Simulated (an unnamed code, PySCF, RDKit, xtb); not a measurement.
# B2NH5O: from the formula to a structure, part 2 of 2

Given the formula B2NH5O and nothing else, which arrangement of the atoms is the most stable in the gas at 298.15 K, and what are its properties?

xtb, the unnamed code and PySCF; isolated molecules. The steps go on from the part before.

## Step 11: c124a at CCSD(T)/def2-TZVP

Input file input.yaml:

```yaml
crystal:
  periodic: [false, false, false]
  atoms:
    - {symbol: B, position_ang: [-0.185092, 1.150750, 2.468984]}
    - {symbol: B, position_ang: [-1.327157, -0.756131, 1.188887]}
    - {symbol: N, position_ang: [-1.097882, 0.631467, 1.516562]}
    - {symbol: O, position_ang: [-2.264445, -1.033576, 0.228841]}
    - {symbol: H, position_ang: [0.503478, 0.382427, 3.105810]}
    - {symbol: H, position_ang: [-0.109378, 2.351729, 2.629481]}
    - {symbol: H, position_ang: [-1.669870, 1.303523, 0.989909]}
    - {symbol: H, position_ang: [-0.699434, -1.625242, 1.757630]}
    - {symbol: H, position_ang: [-2.360659, -1.988632, 0.065115]}
basis:
  gaussian:
    orbitals: def2-TZVP
correlation:
  method: ccsd_t
  frozen_orbitals: {B: 1, "N": 1, H: 0, O: 1}
```

Command:

```console
$ dft run input.yaml --threads 2 --pin off --max-ram 4350MiB --events-out events.jsonl --progress --plain --runs-dir runs
```

Log (excerpt; [...] marks lines left out):

```text
Warning: RAYON_NUM_THREADS=2 ignored (pool sized by the plan → 2); use --threads N
Functional definition: HF
  name "HF"
[...]
1051 factors; integrals over basis functions are off by at most 1.4e-3 eV
[...]
mean field -4946.72843633 eV, -181.7889170221 hartree, gradient 2.8e-6 eV, S^2 0.000000; 0 other end points of the search recorded, 0 dependent functions left out
4 core orbitals not correlated: weight in the atoms' cores, before any rotation towards them, 1.000 or more for the frozen orbitals, at most 0.000 for the correlated occupied ones
reference -4946.72843633 eV, -181.7889170221 hartree; 11, 11 occupied and 139, 139 virtual orbitals, 1051 factors
second order -17.38377650 eV of doubles, -0.00000000 eV of singles
cycle   1  -17.72346324 eV  change   -3.4e-1 eV  update   8.9e-2
[...]
cycle  10  -18.24129119 eV  change    1.7e-6 eV  update   1.2e-5
perturbative correction -0.66827255 eV, -0.0245585631 hartree
Total energy: -4965.63800007 eV, -182.4838306722 hartree
```

Run time: 27 s. Hardware: 2 threads of Arm Neoverse V1, shared host; peak memory 1.2 GiB.

## Step 12: Putting it together

Energies in kcal/mol from c416a; G adds the thermal terms to the CCSD(T)/def2-TZVP energy. The columns left of the relaxed level are at the tight-binding geometries.

| label | SMILES | spin | GFN2-xTB | HF/STO-3G | r2SCAN-D4/def2-SVP | BLYP-D3(BJ)/def2-SVP | HF/def2-TZVP | MP2/def2-TZVP | CCSD(T)/def2-TZVP | G | share at equilibrium | T1 |
| --- | --- | --- | --- | --- | --- | --- | --- | --- | --- | --- | --- | --- |
| c416a | BOBN | singlet | 0.0 | 0.0 | 0.0 | 0.0 | 0.0 | 0.0 | 0.0 | 0.0 | 89.8 % | 0.015 |
| c124a | BNBO | singlet | 10.2 | 3.3 | -1.6 | 1.2 | 0.7 | -1.3 | -1.0 | 1.4 | 9.0 % | 0.013 |
| c124b | BNBO | singlet | 8.4 | 3.1 | -0.6 | 1.9 | 2.8 | 0.0 | 0.1 | 2.5 | 1.3 % | 0.014 |

Lowest found: c416a, `BOBN`, a singlet of point group C1. Bond lengths: B2–N3 1.405 Å, B1–O4 1.347 Å, B2–O4 1.386 Å, B1–H5 1.216 Å, B1–H6 1.220 Å, B2–H7 1.213 Å, N3–H8 1.022 Å, N3–H9 1.019 Å. Angles: N3–B2–O4 120.2°, B1–O4–B2 145.6°, B2–N3–H8 123.4°, B2–N3–H9 122.4°, N3–B2–H7 120.5°, O4–B2–H7 119.3°, O4–B1–H5 118.0°, O4–B1–H6 120.1°, H8–N3–H9 114.3°, H5–B1–H6 121.8°.

```xyz
9

B    -0.8815   -1.5824   -1.1843
B     0.0951   -0.7819    1.1001
N     0.4914    0.5531    1.2830
O    -0.0316   -1.3028   -0.1777
H    -0.4387   -2.1477   -2.1662
H    -2.0557   -1.2614   -1.1016
H    -0.0909   -1.5052    2.0564
H     0.6711    1.1967    0.5099
H     0.6421    0.9558    2.2071
```

## Step 13: Density, orbitals and dipole (PBE0/def2-TZVPD)

Input file input.yaml:

```yaml
crystal:
  periodic: [false, false, false]
  atoms:
    - {symbol: B, position_ang: [-0.881494, -1.582378, -1.184300]}
    - {symbol: B, position_ang: [0.095134, -0.781942, 1.100129]}
    - {symbol: "N", position_ang: [0.491358, 0.553078, 1.283007]}
    - {symbol: O, position_ang: [-0.031616, -1.302840, -0.177662]}
    - {symbol: H, position_ang: [-0.438708, -2.147668, -2.166233]}
    - {symbol: H, position_ang: [-2.055675, -1.261373, -1.101570]}
    - {symbol: H, position_ang: [-0.090855, -1.505194, 2.056367]}
    - {symbol: H, position_ang: [0.671061, 1.196657, 0.509944]}
    - {symbol: H, position_ang: [0.642121, 0.955799, 2.207118]}
basis:
  gaussian:
    orbitals: def2-TZVPD
hamiltonian:
  xc: {name: PBE0}
output: {forces: true, orbitals: {seedname: orbitals}}
```

Command:

```console
$ dft run input.yaml --threads 2 --pin off --max-ram 4350MiB --events-out events.jsonl --progress --plain --runs-dir runs
```

Log (excerpt; [...] marks lines left out):

```text
Warning: RAYON_NUM_THREADS=2 ignored (pool sized by the plan → 2); use --threads N
Functional definition: PBE0
  name "PBE0"
[...]
948 factors; their error is unknown
[...]
mean field -4970.08140535 eV, -182.6471228045 hartree, gradient 8.8e-6 eV, S^2 0.000000; 0 other end points of the search recorded, 0 dependent functions left out
[...]
reference -4970.08144602 eV, -182.6471242992 hartree; 15, 15 occupied and 181, 181 virtual orbitals, 948 factors
[...]
Atom 4 at    -0.438708    -2.147668    -2.166233 Å, force    -0.132196     0.178723     0.322174 eV/Å
Atom 5 at    -2.055675    -1.261373    -1.101570 Å, force     0.373053    -0.103873    -0.019305 eV/Å
Atom 6 at    -0.090855    -1.505194     2.056367 Å, force     0.062208     0.242440    -0.304829 eV/Å
Atom 7 at     0.671061     1.196657     0.509944 Å, force    -0.120775    -0.438709     0.520068 eV/Å
Atom 8 at     0.642121     0.955799     2.207118 Å, force    -0.102476    -0.282740    -0.621856 eV/Å
Dipole moment:     0.110182     0.398739     0.207800 e Å
```

Wall time 3.9 s (2 threads of Arm Neoverse V1, shared host).

## Step 14: Frequencies after a tight-binding relaxation (GFN2-xTB)

Input file start.xyz:

```xyz
9
c416a
B     -0.881494    -1.582378    -1.184300
B      0.095134    -0.781942     1.100129
N      0.491358     0.553078     1.283007
O     -0.031616    -1.302840    -0.177662
H     -0.438708    -2.147668    -2.166233
H     -2.055675    -1.261373    -1.101570
H     -0.090855    -1.505194     2.056367
H      0.671061     1.196657     0.509944
H      0.642121     0.955799     2.207118
```

Command:

```console
$ xtb start.xyz --gfn 2 --ohess tight
```

Log (excerpt; [...] marks lines left out):

```text
[...]
         ::                     SUMMARY                     ::
         :::::::::::::::::::::::::::::::::::::::::::::::::::::
         :: total energy             -12.119194158425 Eh    ::
         :: gradient norm              0.000349552586 Eh/a0 ::
         :: HOMO-LUMO gap              5.278568317051 eV    ::
         ::.................................................::
         :: SCC energy               -12.251909782967 Eh    ::
         :: -> isotropic ES            0.067447125067 Eh    ::
         :: -> anisotropic ES          0.007788451805 Eh    ::
         :: -> anisotropic XC          0.001004313913 Eh    ::
         :: -> dispersion             -0.003317303750 Eh    ::
         :: repulsion energy           0.132715624542 Eh    ::
         :: add. restraining           0.000000000000 Eh    ::
         :: total charge               0.000000000000 e     ::
         :::::::::::::::::::::::::::::::::::::::::::::::::::::
[...]
          | TOTAL ENERGY              -12.119194158425 Eh   |
          | TOTAL ENTHALPY            -12.049264945060 Eh   |
          | TOTAL FREE ENERGY         -12.083616709381 Eh   |
          | GRADIENT NORM               0.000349538211 Eh/α |
[...]
```

## Step 15: Electronic excitations (TD-B3LYP/def2-SVPD)

An in-house driver calls PySCF's response routines at TD-B3LYP/def2-SVPD; it has no typed input.

Log:

```text
coarse grid: 7424 points
cycle   1  E = -182.5618063721  dE =  2.301e-01  |g| = 6.925e-01  |ddm| = 4.016e+00
cycle   2  E = -182.3266669367  dE =  2.351e-01  |g| = 1.287e+00  |ddm| = 1.931e+00
cycle   3  E = -182.6535988855  dE = -3.269e-01  |g| = 1.244e-01  |ddm| = 1.258e+00
cycle   4  E = -182.6560107406  dE = -2.412e-03  |g| = 6.391e-02  |ddm| = 1.645e-01
cycle   5  E = -182.6568640071  dE = -8.533e-04  |g| = 1.052e-02  |ddm| = 6.942e-02
cycle   6  E = -182.6568943074  dE = -3.030e-05  |g| = 1.403e-03  |ddm| = 1.736e-02
cycle   7  E = -182.6568949231  dE = -6.157e-07  |g| = 1.665e-04  |ddm| = 2.981e-03
final grid: 71480 points
cycle   8  E = -182.6908047952  dE = -2.489e-05  |g| = 4.584e-03  |ddm| = 5.367e-02
cycle   9  E = -182.6907981612  dE =  6.634e-06  |g| = 7.222e-03  |ddm| = 1.002e-02
cycle  10  E = -182.6908093713  dE = -1.121e-05  |g| = 2.355e-04  |ddm| = 6.644e-03
cycle  11  E = -182.6908093759  dE = -4.677e-09  |g| = 2.251e-04  |ddm| = 5.595e-04
cycle  12  E = -182.6908093853  dE = -9.323e-09  |g| = 3.776e-05  |ddm| = 2.159e-04
cycle  13  E = -182.6908093856  dE = -3.621e-10  |g| = 6.515e-06  |ddm| = 6.648e-05
converged SCF energy = -182.6908093856

Static polarisability (au): isotropic 44.547, principal 37.439 40.177 56.026

Singlet excitations
state   eV       nm        f      main configurations
  1   5.6681    218.7   0.00039   H->L 0.92
  2   6.8980    179.7   0.00904   H-1->L 0.81, H->L+1 0.11
  3   6.9392    178.7   0.03267   H->L+1 0.84, H-1->L 0.11
  4   7.3613    168.4   0.13502   H->L+2 0.87
  5   7.6676    161.7   0.13891   H-2->L 0.89
  6   7.8498    157.9   0.02932   H-1->L+1 0.46, H->L+3 0.40
  7   8.0404    154.2   0.01775   H->L+3 0.51, H-1->L+1 0.38
  8   8.2006    151.2   0.04481   H-2->L+2 0.79

Triplet excitations (Tamm-Dancoff, eV): 5.2159 6.3161 6.6005
```

The roots found:

| excited state | energy (eV) | strength |
| --- | --- | --- |
| 1 | 5.668 | 0.0004 |
| 2 | 6.898 | 0.0090 |
| 3 | 6.939 | 0.0327 |
| 4 | 7.361 | 0.1350 |
| 5 | 7.668 | 0.1389 |
| 6 | 7.850 | 0.0293 |
| 7 | 8.040 | 0.0177 |
| 8 | 8.201 | 0.0448 |

## Step 16: NMR shieldings (GIAO PBE0/pcSseg-1)

An in-house driver calls PySCF's response routines at GIAO PBE0/pcSseg-1; it has no typed input.

Log:

```text
coarse grid: 7424 points
cycle   1  E = -182.4485495658  dE =  2.601e-01  |g| = 6.434e-01  |ddm| = 2.378e+00
cycle   2  E = -182.3110876767  dE =  1.375e-01  |g| = 1.072e+00  |ddm| = 1.117e+00
cycle   3  E = -182.5252655156  dE = -2.142e-01  |g| = 1.055e-01  |ddm| = 7.742e-01
cycle   4  E = -182.5269982838  dE = -1.733e-03  |g| = 4.818e-02  |ddm| = 7.439e-02
cycle   5  E = -182.5274560612  dE = -4.578e-04  |g| = 8.803e-03  |ddm| = 3.098e-02
cycle   6  E = -182.5274758335  dE = -1.977e-05  |g| = 1.063e-03  |ddm| = 7.776e-03
cycle   7  E = -182.5274761706  dE = -3.370e-07  |g| = 1.227e-04  |ddm| = 1.439e-03
final grid: 71480 points
cycle   8  E = -182.5561512126  dE = -2.066e-05  |g| = 8.339e-03  |ddm| = 1.338e-02
cycle   9  E = -182.5561317817  dE =  1.943e-05  |g| = 1.328e-02  |ddm| = 1.052e-02
cycle  10  E = -182.5561643538  dE = -3.257e-05  |g| = 9.455e-04  |ddm| = 7.036e-03
cycle  11  E = -182.5561645621  dE = -2.083e-07  |g| = 2.451e-04  |ddm| = 9.870e-04
cycle  12  E = -182.5561645726  dE = -1.043e-08  |g| = 7.415e-05  |ddm| = 1.684e-04
cycle  13  E = -182.5561645738  dE = -1.203e-09  |g| = 1.031e-05  |ddm| = 5.109e-05
cycle  14  E = -182.5561645738  dE = -2.291e-11  |g| = 3.216e-06  |ddm| = 1.075e-05
converged SCF energy = -182.5561645738

GIAO shielding tensors (ppm)
atom      isotropic    diamagn.    paramagn.     s11        s22        s33       span
  0 B       55.213     194.109    -138.896      9.924     50.562    105.153     95.229
  1 B       73.118     194.948    -121.830     39.446     77.166    102.742     63.296
  2 N      172.254     319.385    -147.130     92.893    199.184    224.686    131.794
  3 O       56.391     394.903    -338.511    -97.257     39.974    226.458    323.715
  4 H       25.841      28.898      -3.056     25.490     25.765     26.269      0.779
  5 H       25.846      29.711      -3.865     25.287     25.438     26.813      1.526
  6 H       26.547      28.241      -1.693     24.570     26.200     28.873      4.303
  7 H       27.907      32.158      -4.250     23.515     24.809     35.398     11.884
  8 H       27.757      29.369      -1.612     23.537     24.678     35.057     11.520
```

Isotropic shieldings, averaged over atoms that the bond graph makes equivalent (absolute, not shifts):

| atoms | shielding (ppm) |
| --- | --- |
| B1 | 55.2 |
| B2 | 73.1 |
| N3 | 172.3 |
| O4 | 56.4 |
| H5, H6 | 25.84 |
| H7 | 26.55 |
| H8, H9 | 27.83 |

## Step 17: The cation at the same geometry (PBE0/def2-TZVPD)

Input file input.yaml:

```yaml
crystal:
  periodic: [false, false, false]
  atoms:
    - symbol: B
      position_ang: [-0.881494, -1.582378, -1.184300]
    - symbol: B
      position_ang: [0.095134, -0.781942, 1.100129]
    - symbol: N
      position_ang: [0.491358, 0.553078, 1.283007]
    - symbol: O
      position_ang: [-0.031616, -1.302840, -0.177662]
    - symbol: H
      position_ang: [-0.438708, -2.147668, -2.166233]
    - symbol: H
      position_ang: [-2.055675, -1.261373, -1.101570]
    - symbol: H
      position_ang: [-0.090855, -1.505194, 2.056367]
    - symbol: H
      position_ang: [0.671061, 1.196657, 0.509944]
    - symbol: H
      position_ang: [0.642121, 0.955799, 2.207118]
basis:
  gaussian: {orbitals: def2-TZVPD}
hamiltonian: {xc: {name: PBE0}}
total_charge: 1
magnetization: {spin_polarized: true, initial_magnetization: 1}
```

Command:

```console
$ dft run input.yaml --threads 2 --pin off --max-ram 4350MiB --events-out events.jsonl --progress --plain --runs-dir runs
```

Log (excerpt; [...] marks lines left out):

```text
Warning: RAYON_NUM_THREADS=2 ignored (pool sized by the plan → 2); use --threads N
[... 2 set-up lines as earlier in the session ...]
[...]
948 factors; their error is unknown
[...]
mean field -4960.02410385 eV, -182.2775237916 hartree, gradient 2.9e-5 eV, S^2 0.768175; 2 other end points of the search recorded, 0 dependent functions left out
reference -4960.02414079 eV, -182.2775251491 hartree; 15, 14 occupied and 181, 182 virtual orbitals, 948 factors
Total energy: -4960.02414079 eV, -182.2775251491 hartree
```

Wall time 7.5 s (2 threads of Arm Neoverse V1, shared host).

Difference from the parent: 10.06 eV.

## Step 18: The anion at the same geometry (PBE0/def2-TZVPD)

Input file input.yaml:

```yaml
crystal:
  periodic: [false, false, false]
  atoms:
    - {symbol: B, position_ang: [-0.881494, -1.582378, -1.184300]}
    - {symbol: B, position_ang: [0.095134, -0.781942, 1.100129]}
    - {symbol: N, position_ang: [0.491358, 0.553078, 1.283007]}
    - {symbol: O, position_ang: [-0.031616, -1.302840, -0.177662]}
    - {symbol: H, position_ang: [-0.438708, -2.147668, -2.166233]}
    - {symbol: H, position_ang: [-2.055675, -1.261373, -1.101570]}
    - {symbol: H, position_ang: [-0.090855, -1.505194, 2.056367]}
    - {symbol: H, position_ang: [0.671061, 1.196657, 0.509944]}
    - {symbol: H, position_ang: [0.642121, 0.955799, 2.207118]}
basis:
  gaussian: {orbitals: def2-TZVPD}
total_charge: -1
magnetization: {spin_polarized: true, initial_magnetization: 1}
hamiltonian: {xc: {name: PBE0}}
scf: {lower_state_search: "off"}
```

Command:

```console
$ dft run input.yaml --threads 2 --pin off --max-ram 4350MiB --events-out events.jsonl --progress --plain --runs-dir runs
```

Log (excerpt; [...] marks lines left out):

```text
Warning: RAYON_NUM_THREADS=2 ignored (pool sized by the plan → 2); use --threads N
[... 2 set-up lines as earlier in the session ...]
[...]
948 factors; their error is unknown
[...]
a density is far from that of the atoms, so the factors are made again for it
1361 factors; integrals over basis functions are off by at most 1.1e-3 eV
mean field -4969.27219816 eV, -182.6173849887 hartree, gradient 2.6e-6 eV, S^2 0.751410; 0 other end points of the search recorded, 0 dependent functions left out
reference -4969.27223661 eV, -182.6173864017 hartree; 16, 15 occupied and 180, 181 virtual orbitals, 1361 factors
Total energy: -4969.27223661 eV, -182.6173864017 hartree
Checks for a lower state left out: stability, starts, cluster_reference, orbital_swaps, neighbouring_geometries, increment
```

Wall time 9.9 s (2 threads of Arm Neoverse V1, shared host).

Parent less the species with the added electron: -0.81 eV. The extra electron isn't bound at this geometry, so the number measures the basis, not the molecule.

## Step 19: The triplet at the same geometry (PBE0/def2-TZVPD)

Input file input.yaml:

```yaml
basis:
  gaussian: {orbitals: def2-TZVPD}
crystal:
  periodic: [false, false, false]
  atoms:
    - symbol: B
      position_ang: [-0.881494, -1.582378, -1.184300]
    - symbol: B
      position_ang: [0.095134, -0.781942, 1.100129]
    - symbol: N
      position_ang: [0.491358, 0.553078, 1.283007]
    - symbol: O
      position_ang: [-0.031616, -1.302840, -0.177662]
    - symbol: H
      position_ang: [-0.438708, -2.147668, -2.166233]
    - symbol: H
      position_ang: [-2.055675, -1.261373, -1.101570]
    - symbol: H
      position_ang: [-0.090855, -1.505194, 2.056367]
    - symbol: H
      position_ang: [0.671061, 1.196657, 0.509944]
    - symbol: H
      position_ang: [0.642121, 0.955799, 2.207118]
total_charge: 0
magnetization: {spin_polarized: true, initial_magnetization: 2}
hamiltonian: {xc: {name: PBE0}}
```

Command:

```console
$ dft run input.yaml --threads 2 --pin off --max-ram 4350MiB --events-out events.jsonl --progress --plain --runs-dir runs
```

Log (excerpt; [...] marks lines left out):

```text
Warning: RAYON_NUM_THREADS=2 ignored (pool sized by the plan → 2); use --threads N
[... 2 set-up lines as earlier in the session ...]
[...]
948 factors; their error is unknown
[...]
mean field -4964.90133185 eV, -182.4567586146 hartree, gradient 2.1e-5 eV, S^2 2.006802; 2 other end points of the search recorded, 0 dependent functions left out
reference -4964.90137912 eV, -182.4567603516 hartree; 16, 14 occupied and 180, 182 virtual orbitals, 948 factors
Total energy: -4964.90137912 eV, -182.4567603516 hartree
```

It took 7.2 s on 2 threads of Arm Neoverse V1, shared host.

It lies 5.18 eV above the singlet.

## Step 20: Stability of the closed-shell solution (PBE0/def2-SVP)

Input file calc.py:

```python
# BOBN
from pyscf import gto, dft

mol = gto.Mole()
mol.atom = [
    ('B', (-0.881494, -1.582378, -1.184300)),
    ('B', (0.095134, -0.781942, 1.100129)),
    ('N', (0.491358, 0.553078, 1.283007)),
    ('O', (-0.031616, -1.302840, -0.177662)),
    ('H', (-0.438708, -2.147668, -2.166233)),
    ('H', (-2.055675, -1.261373, -1.101570)),
    ('H', (-0.090855, -1.505194, 2.056367)),
    ('H', (0.671061, 1.196657, 0.509944)),
    ('H', (0.642121, 0.955799, 2.207118)),
]
mol.max_memory = 3100
mol.basis = 'def2-svp'
mol.charge = 0
mol.verbose = 3
mol.spin = 0
mol.build()

mf = dft.RKS(mol, xc='pbe0')
mf = mf.density_fit(auxbasis='def2-universal-jkfit')
mf.max_cycle = 100
mf.grids.level = 3
mf.kernel()
if not mf.converged:
    mf = mf.newton().run(mf.mo_coeff, mf.mo_occ)

energy = mf.e_tot
print('E(%s) = %.9f' % ('PBE0', energy))
mo_i, mo_e, stable_i, stable_e = mf.stability(internal=True, external=True, return_status=True)
print('stable: internal', stable_i, 'external', stable_e)
```

Command:

```console
$ OMP_NUM_THREADS=2 python calc.py
```

Log:

```text
converged SCF energy = -182.440883762358
E(PBE0) = -182.440883762
<class 'pyscf.df.df_jk.DFRKS'> wavefunction is stable in the internal stability analysis
<class 'pyscf.df.df_jk.DFRKS'> wavefunction is stable in the real -> complex stability analysis
<class 'pyscf.df.df_jk.DFRKS'> wavefunction is stable in the RHF/RKS -> UHF/UKS stability analysis
stable: internal True external True
```

## Step 21: Outcome

What follows sums up all 2 parts.

```
                                                       quantity                                                                               value
                                         lowest structure found                                                                   BOBN, singlet, C1
                                                  next finalist                                             BNBO, singlet, 1.4 kcal/mol higher in G
                      share at equilibrium, among the finalists                                                                              89.8 %
                                                         funnel  92 starts, 58 minima at GFN2-xTB, 9 screening runs, 3 rescued, 4 relaxed, 3 ranked
harmonic wavenumbers, lowest and highest (BLYP-D3(BJ)/def2-SVP)                                                                    56 and 3595 cm⁻¹
                            rotational constants, same geometry                                                            1.07, 0.148, 0.1388 cm⁻¹
                                dipole moment (PBE0/def2-TZVPD)                                                                              2.22 D
                                  HOMO energy (PBE0/def2-TZVPD)                                                                            -7.95 eV
                                  LUMO energy (PBE0/def2-TZVPD)                                                                            -0.53 eV
                                HOMO–LUMO gap (PBE0/def2-TZVPD)                                                                             7.42 eV
                         lowest excitation (TD-B3LYP/def2-SVPD)                                                                 5.67 eV (f = 0.000)
                   strongest of the states computed, same level                                                                 7.67 eV (f = 0.139)
            lowest triplet excitation, same level, Tamm-Dancoff                                                                             5.22 eV
                                     vertical ionisation energy                                                                            10.06 eV
                                     vertical electron affinity                                  -0.81 eV (unbound: the value depends on the basis)
                                  vertical triplet less singlet                                                                            +5.18 eV
```

What this shows: The search ends on `BOBN`. Its margin of 1.4 kcal/mol is inside the likely error of CCSD(T)/def2-TZVP with harmonic terms (about 2 kcal/mol), so the order of the first two is not settled. The thermal terms turn the order: in electronic energy alone `BNBO` is lowest. GFN2-xTB, HF/STO-3G, BLYP-D3(BJ)/def2-SVP and HF/def2-TZVP already put its bonding pattern lowest among the structures in one piece; r2SCAN-D4/def2-SVP and MP2/def2-TZVP favour the singlet BNBO. Lowest found is not proven lowest: the search is finite, and each finalist counts with one conformer. Patterns outside the rules of the enumeration were met only by chance.
